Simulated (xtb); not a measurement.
# C2H6InO (SMILES C[O][In][CH3]) at GFN2-xTB

Aim: the vertical ionisation energy of C2H6InO at GFN2-xTB, from 2 runs. 

Program for the calculation: xtb 6.7.1.

10 further runs of the same task are left out: 10 set aside as unsound or not needed.

### Step 1. Starting point

C2H6InO: 10 atoms, total charge 0, spin state doublet. As SMILES, `C[O][In][CH3]`. Geometry: a GFN2-xTB relaxation, a rough one for these elements and not checked as a minimum. This is one conformer, not always the lowest.

Bond lengths: C1–O2 1.386 Å, O2–In3 2.003 Å, In3–C4 2.473 Å, C1–H5 1.097 Å, C1–H6 1.098 Å, C1–H7 1.097 Å, C4–H8 1.080 Å, C4–H9 1.081 Å, C4–H10 1.080 Å. Some angles: C1–O2–In3 163.8°, O2–In3–C4 97.0°, O2–C1–H5 111.5°, O2–C1–H6 109.4°, O2–C1–H7 111.4°, In3–C4–H8 104.1°, In3–C4–H9 105.9°, In3–C4–H10 104.6°, H5–C1–H6 107.7°, H5–C1–H7 108.6°.

### Step 2. Energy and gradient at GFN2-xTB

The input, mol.coord:

```
$coord
     -2.298190426464      3.105197967985      1.604944397645  c
     -0.756910901958      1.742346384166     -0.015835904924  o
      1.385131454828      0.659174266792     -2.942152397952  in
      2.381527348560     -3.623738816582     -1.361415391964  c
     -1.643419221542      5.061914883729      1.811056826058  h
     -2.265176911066      2.228875272212      3.484881740945  h
     -4.260444239753      3.130293530920      0.938721452408  h
      3.106105036525     -3.303335752152      0.519107766435  h
      3.758816439971     -4.394199054854     -2.659203705312  h
      0.592561420899     -4.606547579478     -1.380123680598  h
$end
```

The run is started by

```console
$ xtb mol.coord --grad --gfn2 -c 0 --uhf 1 | tee out.txt
```

Output:

```text
* xtb version 6.7.1
[...]
          :  # basis functions                  28          :
[...]
          :  # electrons                        23          :
[...]
          :  Hamiltonian                  GFN2-xTB          :
[...]
          :  net charge                          0          :
          :  unpaired electrons                  1          :
[...]
   *** convergence criteria satisfied after 13 iterations ***
[...]
         ::                     SUMMARY                     ::
         :::::::::::::::::::::::::::::::::::::::::::::::::::::
         :: total energy             -12.594704502472 Eh    ::
         :: gradient norm              0.000201602156 Eh/a0 ::
         :: HOMO-LUMO gap              5.078529002900 eV    ::
         ::.................................................::
         :: SCC energy               -12.708278020215 Eh    ::
         :: -> isotropic ES            0.039813139219 Eh    ::
         :: -> anisotropic ES          0.003144428445 Eh    ::
         :: -> anisotropic XC          0.004190333451 Eh    ::
         :: -> dispersion             -0.004459992270 Eh    ::
         :: repulsion energy           0.113573517743 Eh    ::
         :: add. restraining           0.000000000000 Eh    ::
         :: total charge               0.000000000098 e     ::
         :::::::::::::::::::::::::::::::::::::::::::::::::::::
[...]
        12        1.0000           -0.3364691              -9.1558 (HOMO)
        13                         -0.1498366              -4.0773 (LUMO)
[...]
     #   Z          covCN         q      C6AA      α(0)
     1   6 c        3.627     0.069    19.827     6.414
     2   8 o        1.599    -0.469    22.266     6.368
     3  49 in       1.468     0.313   390.039    45.850
     4   6 c        3.492    -0.167    25.747     7.551
     5   1 h        0.924     0.018     2.758     2.597
     6   1 h        0.924     0.027     2.624     2.533
     7   1 h        0.924     0.015     2.818     2.625
     8   1 h        0.926     0.069     2.098     2.265
     9   1 h        0.926     0.057     2.229     2.335
    10   1 h        0.926     0.066     2.126     2.280
[...]
     #   Z sym  total        # sym  WBO       # sym  WBO       # sym  WBO
 ---------------------------------------------------------------------------
     1   6 c    3.974 --     2 o    1.025     7 h    0.977     5 h    0.970
                             6 h    0.960
     2   8 o    2.124 --     1 c    1.025     3 in   0.922     4 c    0.137
     3  49 in   1.627 --     2 o    0.922     4 c    0.549
     4   6 c    3.603 --     9 h    0.963     8 h    0.960    10 h    0.960
                             3 in   0.549     2 o    0.137
     5   1 h    0.993 --     1 c    0.970
     6   1 h    0.999 --     1 c    0.960
     7   1 h    1.000 --     1 c    0.977
     8   1 h    0.995 --     4 c    0.960
     9   1 h    0.996 --     4 c    0.963
    10   1 h    0.996 --     4 c    0.960
 ---------------------------------------------------------------------------
[...]
molecular dipole:
                 x           y           z       tot (Debye)
 q only:        0.549      -0.378      -0.643
   full:        0.468      -0.281      -0.577       2.018
molecular quadrupole (traceless):
[...]
          | TOTAL ENERGY              -12.594704502472 Eh   |
          | GRADIENT NORM               0.000201602156 Eh/α |
          | HOMO-LUMO GAP               5.078529002900 eV   |
           -------------------------------------------------
[...]
```

Standard error:

```text
normal termination of xtb
```

Run time: 0.029 s. Hardware: 1 thread of Intel Xeon Platinum 8488C (Sapphire Rapids), shared host.

### Step 3. The singlet cation

The input, coord:

```
$coord
     -2.298190426464      3.105197967985      1.604944397645  c
     -0.756910901958      1.742346384166     -0.015835904924  o
      1.385131454828      0.659174266792     -2.942152397952  in
      2.381527348560     -3.623738816582     -1.361415391964  c
     -1.643419221542      5.061914883729      1.811056826058  h
     -2.265176911066      2.228875272212      3.484881740945  h
     -4.260444239753      3.130293530920      0.938721452408  h
      3.106105036525     -3.303335752152      0.519107766435  h
      3.758816439971     -4.394199054854     -2.659203705312  h
      0.592561420899     -4.606547579478     -1.380123680598  h
$end
```

The run is started by

```console
$ xtb coord --json -c 1 --uhf 0 --grad --gfn 2 > run.log
```

Output:

```text
* xtb version 6.7.1
[...]
          :  # basis functions                  28          :
[...]
          :  # electrons                        22          :
[...]
          :  Hamiltonian                  GFN2-xTB          :
[...]
          :  net charge                          1          :
          :  unpaired electrons                  0          :
[...]
   *** convergence criteria satisfied after 18 iterations ***
[...]
         ::                     SUMMARY                     ::
         :::::::::::::::::::::::::::::::::::::::::::::::::::::
         :: total energy             -12.145987452604 Eh    ::
         :: gradient norm              0.029602628033 Eh/a0 ::
         :: HOMO-LUMO gap              0.591583234042 eV    ::
         ::.................................................::
         :: SCC energy               -12.259560970347 Eh    ::
         :: -> isotropic ES            0.108309110220 Eh    ::
         :: -> anisotropic ES         -0.009063909852 Eh    ::
         :: -> anisotropic XC          0.008321306367 Eh    ::
         :: -> dispersion             -0.003699031173 Eh    ::
         :: repulsion energy           0.113573517743 Eh    ::
         :: add. restraining           0.000000000000 Eh    ::
         :: total charge               1.000000000000 e     ::
         :::::::::::::::::::::::::::::::::::::::::::::::::::::
[...]
        11        2.0000           -0.5803587             -15.7924 (HOMO)
        12        0.0000           -0.5586184             -15.2008 (LUMO)
[...]
     #   Z          covCN         q      C6AA      α(0)
     1   6 c        3.627     0.033    20.432     6.511
     2   8 o        1.599    -0.339    19.730     5.995
     3  49 in       1.468     0.564   374.659    44.937
     4   6 c        3.492    -0.106    24.444     7.357
     5   1 h        0.924     0.119     1.622     1.992
     6   1 h        0.924     0.156     1.353     1.819
     7   1 h        0.924     0.091     1.872     2.140
     8   1 h        0.926     0.160     1.325     1.800
     9   1 h        0.926     0.162     1.310     1.790
    10   1 h        0.926     0.160     1.325     1.800
[...]
     #   Z sym  total        # sym  WBO       # sym  WBO       # sym  WBO
 ---------------------------------------------------------------------------
     1   6 c    3.937 --     2 o    1.067     7 h    0.966     5 h    0.910
                             6 h    0.843
     2   8 o    2.324 --     1 c    1.067     3 in   0.883     4 c    0.340
     3  49 in   1.597 --     2 o    0.883     4 c    0.493
     4   6 c    3.830 --     8 h    0.942    10 h    0.942     9 h    0.937
                             3 in   0.493     2 o    0.340
     5   1 h    0.950 --     1 c    0.910
     6   1 h    0.975 --     1 c    0.843
     7   1 h    0.992 --     1 c    0.966
     8   1 h    0.974 --     4 c    0.942
     9   1 h    0.971 --     4 c    0.937
    10   1 h    0.974 --     4 c    0.942
 ---------------------------------------------------------------------------
[...]
molecular dipole:
                 x           y           z       tot (Debye)
 q only:        0.976      -0.478      -1.182
   full:        1.015      -0.192      -1.459       4.543
molecular quadrupole (traceless):
[...]
          | TOTAL ENERGY              -12.145987452604 Eh   |
          | GRADIENT NORM               0.029602628033 Eh/α |
          | HOMO-LUMO GAP               0.591583234042 eV   |
           -------------------------------------------------
[...]
```

Standard error:

```text
normal termination of xtb
```

It took 0.029 s on 1 thread of Intel Xeon Platinum 8488C (Sapphire Rapids), shared host.

### Step 4. Results

Level: GFN2-xTB.

| quantity | value |
| --- | --- |
| doublet C2H6InO: total energy | -12.59470 Eh |
| doublet C2H6InO: dipole moment | 2.02 D |
| doublet C2H6InO: HOMO energy (partly filled) | -9.16 eV |
| doublet C2H6InO: LUMO energy | -4.08 eV |
| doublet C2H6InO: dispersion energy | -11.71 kJ/mol |
| doublet C2H6InO: largest force on an atom | 0.005 eV/Å |
| doublet C2H6InO: mean polarisability (D4 model) | 80.8 bohr³ |
| singlet cation: total energy | -12.14599 Eh |
| singlet cation: HOMO energy | -15.79 eV |
| singlet cation: LUMO energy | -15.20 eV |
| singlet cation: HOMO–LUMO gap | 0.59 eV |
| singlet cation: dispersion energy | -9.71 kJ/mol |
| singlet cation: largest force on an atom | 1.067 eV/Å |
| singlet cation: mean polarisability (D4 model) | 76.1 bohr³ |
| vertical ionisation energy (to the singlet cation) | 12.210 eV |

Removing an electron at fixed nuclei costs 12.21 eV (282 kcal/mol). Only the singlet of the ionised species was computed; a triplet could lie lower. xTB total energies overstate such differences by several eV unless an empirical shift is taken off; none is applied here. Mulliken charges (singlet cation) run from -0.34 on O2 to +0.56 on In3.
